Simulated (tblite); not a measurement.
# C3H9ClGaO− (SMILES CC(C)[O][GaH2-][Cl]), step by step

We compute the energy (IPEA1-xTB), then a single-point energy, then the energy of C3H9ClGaO−. The setting varied is the starting guess. The job is set up through an ASE script.

Program for the calculation: tblite 0.8.0.

5 further runs of the same task are left out: 1 that didn't finish, 4 set aside as unsound or not needed.

## Step 1: The structure to begin with

C3H9ClGaO−: 15 atoms, total charge -1, spin state singlet. As SMILES, `CC(C)[O][GaH2-][Cl]`. The shape comes from GFN2-xTB, which is rough for such elements, and wasn't checked as a minimum. This is one conformer, not always the lowest.

Bond lengths: C1–C2 1.532 Å, C2–C3 1.534 Å, C2–O4 1.378 Å, O4–Ga5 1.782 Å, Ga5–Cl6 2.126 Å, C1–H7 1.090 Å, C1–H8 1.089 Å, C1–H9 1.088 Å, C2–H10 1.110 Å, C3–H11 1.089 Å, C3–H12 1.090 Å, C3–H13 1.088 Å, Ga5–H14 1.573 Å, Ga5–H15 1.578 Å. Some angles: C1–C2–C3 109.8°, C1–C2–O4 111.6°, C3–C2–O4 111.0°, C2–O4–Ga5 149.9°, O4–Ga5–Cl6 104.1°, C1–C2–H10 108.1°, C3–C2–H10 108.0°, O4–C2–H10 108.2°, C2–C1–H7 111.2°, C2–C1–H8 108.8°.

## Step 2: The energy at IPEA1-xTB (run 1)

The input, calc.py:

```python
import json
import numpy as np
from ase import Atoms
from ase.units import Bohr
from tblite.ase import TBLite
from ase.units import kcal, mol as mol_
from ase.units import Debye

system = Atoms(["C", "C", "C", "O", "Ga", "Cl", "H", "H", "H", "H", "H", "H", "H", "H", "H"], positions=Bohr * np.array([
    [-1.554886, -2.070441, 1.811510],
    [0.709819, -0.302866, 1.450081],
    [2.872422, -1.730044, 0.149893],
    [0.055709, 1.828650, 0.104710],
    [-1.593549, 3.267507, -2.453772],
    [-0.195190, 7.033239, -2.521518],
    [-1.040030, -3.717375, 2.934669],
    [-2.225190, -2.672904, -0.037624],
    [-3.074641, -1.049743, 2.747889],
    [1.377421, 0.296536, 3.345401],
    [2.244295, -2.339519, -1.712621],
    [3.445311, -3.369401, 1.258369],
    [4.479728, -0.470032, -0.088382],
    [-4.517938, 3.327845, -1.921946],
    [-0.983281, 1.968528, -5.066658],
]))
start = system.get_positions()

system.calc = TBLite(method="IPEA1-xTB", charge=-1, multiplicity=1, guess="sad")
print(f"Energy: {system.get_potential_energy() / (kcal / mol_):.6f} kcal/mol")
print(f"Dipole: {np.linalg.norm(system.get_dipole_moment()) / Debye:.4f} D")
print("Charges:", np.round(system.get_charges(), 4))
json.dump(dict(energy=system.get_potential_energy(), forces=system.get_forces().tolist(), dipole=system.get_dipole_moment().tolist(), charges=system.get_charges().tolist(),
               symbols=system.get_chemical_symbols(), start=start.tolist(), final=system.positions.tolist()), open("results.json", "w"))
```

Run with:

```console
$ python calc.py
```

Standard output:

```text
------------------------------------------------------------
  cycle        total energy    energy error   density error
------------------------------------------------------------
      1     -23.12156077595  -2.3371953E+01   4.6804584E-01
      2     -23.26868708586  -1.4712631E-01   2.8949305E-01
      3     -23.18180376406   8.6883322E-02   1.3692991E-01
      4     -23.30196527512  -1.2016151E-01   2.4772378E-02
      5     -23.30664204080  -4.6767657E-03   4.2925704E-03
      6     -23.30670602793  -6.3987130E-05   1.1857212E-03
      7     -23.30671005468  -4.0267548E-06   3.8839425E-04
      8     -23.30671129995  -1.2452684E-06   1.7890513E-04
      9     -23.30671130285  -2.8980800E-09   2.8952653E-05
     10     -23.30671130725  -4.4038480E-09   7.8695970E-06
------------------------------------------------------------

 total:                                   0.010 sec
Energy: -14625.182151 kcal/mol
Dipole: 13.2043 D
Charges: [-0.0548  0.0839 -0.0572 -0.3922 -0.0044 -0.352   0.0047  0.017   0.0118
  0.0058  0.0133  0.0028  0.0093 -0.1438 -0.1441]
```

It took 0.18 s on 1 thread of Arm Neoverse V1, shared host.

## Step 3: A single-point energy at IPEA1-xTB (run 2)

The input, script.py:

```python
import json
import numpy as np
from ase import Atoms
from ase.units import Bohr
from tblite.ase import TBLite
from ase.units import kcal, mol as mol_
from ase.units import Debye

molecule = Atoms(["C", "C", "C", "O", "Ga", "Cl", "H", "H", "H", "H", "H", "H", "H", "H", "H"], positions=Bohr * np.array([
    [-1.554886, -2.070441, 1.811510],
    [0.709819, -0.302866, 1.450081],
    [2.872422, -1.730044, 0.149893],
    [0.055709, 1.828650, 0.104710],
    [-1.593549, 3.267507, -2.453772],
    [-0.195190, 7.033239, -2.521518],
    [-1.040030, -3.717375, 2.934669],
    [-2.225190, -2.672904, -0.037624],
    [-3.074641, -1.049743, 2.747889],
    [1.377421, 0.296536, 3.345401],
    [2.244295, -2.339519, -1.712621],
    [3.445311, -3.369401, 1.258369],
    [4.479728, -0.470032, -0.088382],
    [-4.517938, 3.327845, -1.921946],
    [-0.983281, 1.968528, -5.066658],
]))
start = molecule.get_positions()

molecule.calc = TBLite(method="IPEA1-xTB", charge=-1, multiplicity=1, guess="eeq")
print(f"Energy: {molecule.get_potential_energy() / (kcal / mol_):.6f} kcal/mol")
print(f"Dipole: {np.linalg.norm(molecule.get_dipole_moment()) / Debye:.4f} D")
for a, q in zip(molecule, molecule.get_charges()):
    print(f"{a.symbol}{a.index + 1} {q:+.4f}")
json.dump(dict(energy=molecule.get_potential_energy(), forces=molecule.get_forces().tolist(), dipole=molecule.get_dipole_moment().tolist(), charges=molecule.get_charges().tolist(),
               symbols=molecule.get_chemical_symbols(), start=start.tolist(), final=molecule.positions.tolist()), open("results.json", "w"))
```

Run with:

```console
$ python script.py
```

Standard output:

```text
------------------------------------------------------------
  cycle        total energy    energy error   density error
------------------------------------------------------------
      1     -22.98646048344  -2.3236852E+01   4.4266310E-01
      2     -23.26854660536  -2.8208612E-01   2.9740623E-01
      3     -23.27190771870  -3.3611133E-03   1.4302303E-01
      4     -23.28590012972  -1.3992411E-02   4.5091135E-02
      5     -23.30665781490  -2.0757685E-02   4.1561818E-03
      6     -23.30670051974  -4.2704839E-05   1.4045144E-03
      7     -23.30671092893  -1.0409193E-05   5.0146503E-04
      8     -23.30671111658  -1.8764993E-07   1.9425901E-04
      9     -23.30671129874  -1.8215936E-07   5.6122253E-05
     10     -23.30671130750  -8.7574215E-09   6.6248531E-06
------------------------------------------------------------

 total:                                   0.010 sec
Energy: -14625.182151 kcal/mol
Dipole: 13.2043 D
C1 -0.0548
C2 +0.0839
C3 -0.0572
O4 -0.3923
Ga5 -0.0043
Cl6 -0.3520
H7 +0.0047
H8 +0.0170
H9 +0.0118
H10 +0.0058
H11 +0.0133
H12 +0.0028
H13 +0.0093
H14 -0.1438
H15 -0.1441
```

Wall time 0.18 s (1 thread of Arm Neoverse V1, shared host).

## Step 4: A single-point energy at IPEA1-xTB (run 3)

The input, xtb_job.py:

```python
import json
import numpy as np
from ase import Atoms
from ase.units import Bohr
from tblite.ase import TBLite
from ase.units import kcal, mol as mol_
from ase.units import Debye

system = Atoms(["C", "C", "C", "O", "Ga", "Cl", "H", "H", "H", "H", "H", "H", "H", "H", "H"], positions=Bohr * np.array([
    [-1.554886, -2.070441, 1.811510],
    [0.709819, -0.302866, 1.450081],
    [2.872422, -1.730044, 0.149893],
    [0.055709, 1.828650, 0.104710],
    [-1.593549, 3.267507, -2.453772],
    [-0.195190, 7.033239, -2.521518],
    [-1.040030, -3.717375, 2.934669],
    [-2.225190, -2.672904, -0.037624],
    [-3.074641, -1.049743, 2.747889],
    [1.377421, 0.296536, 3.345401],
    [2.244295, -2.339519, -1.712621],
    [3.445311, -3.369401, 1.258369],
    [4.479728, -0.470032, -0.088382],
    [-4.517938, 3.327845, -1.921946],
    [-0.983281, 1.968528, -5.066658],
]))
start = system.get_positions()

system.calc = TBLite(method="IPEA1-xTB", charge=-1, guess="eeqbc")
print(f"E: {system.get_potential_energy() / (kcal / mol_):.6f} kcal/mol")
print(f"Dipole: {np.linalg.norm(system.get_dipole_moment()) / Debye:.4f} D")
for a, q in zip(system, system.get_charges()):
    print(f"{a.symbol}{a.index + 1} {q:+.4f}")
json.dump(dict(energy=system.get_potential_energy(), forces=system.get_forces().tolist(), dipole=system.get_dipole_moment().tolist(), charges=system.get_charges().tolist(),
               symbols=system.get_chemical_symbols(), start=start.tolist(), final=system.positions.tolist()), open("results.json", "w"))
```

Run with:

```console
$ python xtb_job.py
```

Standard output:

```text
------------------------------------------------------------
  cycle        total energy    energy error   density error
------------------------------------------------------------
      1     -23.24240322669  -2.3492795E+01   4.4167873E-01
      2     -23.29977816614  -5.7374939E-02   2.8012031E-01
      3     -23.28006281875   1.9715347E-02   6.8415194E-02
      4     -23.30417733888  -2.4114520E-02   1.6569359E-02
      5     -23.30662787761  -2.4505387E-03   3.6450588E-03
      6     -23.30671019017  -8.2312568E-05   1.2201122E-03
      7     -23.30671051693  -3.2675693E-07   4.9272314E-04
      8     -23.30671128763  -7.7070135E-07   8.3517302E-05
      9     -23.30671130688  -1.9252742E-08   1.5659009E-05
------------------------------------------------------------

 total:                                   0.010 sec
E: -14625.182150 kcal/mol
Dipole: 13.2043 D
C1 -0.0548
C2 +0.0839
C3 -0.0572
O4 -0.3922
Ga5 -0.0044
Cl6 -0.3520
H7 +0.0047
H8 +0.0169
H9 +0.0118
H10 +0.0058
H11 +0.0133
H12 +0.0028
H13 +0.0093
H14 -0.1437
H15 -0.1440
```

Run time: 0.18 s. Hardware: 1 thread of Arm Neoverse V1, shared host.

## Step 5: Summary of results

| quantity | value |
| --- | --- |
| run 1, IPEA1-xTB: total energy | -23.30671 Eh |
| run 1, IPEA1-xTB: largest force on an atom | 2.594 eV/Å |

**Reading.** The largest force (run 1, IPEA1-xTB) is 2.59 eV/Å: the shape isn't a stationary point for this species at this level. The largest force (run 3, IPEA1-xTB) is 2.59 eV/Å: the shape isn't a stationary point for this species at this level. The largest force (run 2, IPEA1-xTB) is 2.59 eV/Å: the shape isn't a stationary point for this species at this level. Mulliken charges (run 2, IPEA1-xTB) run from -0.39 on O4 to +0.08 on C2.
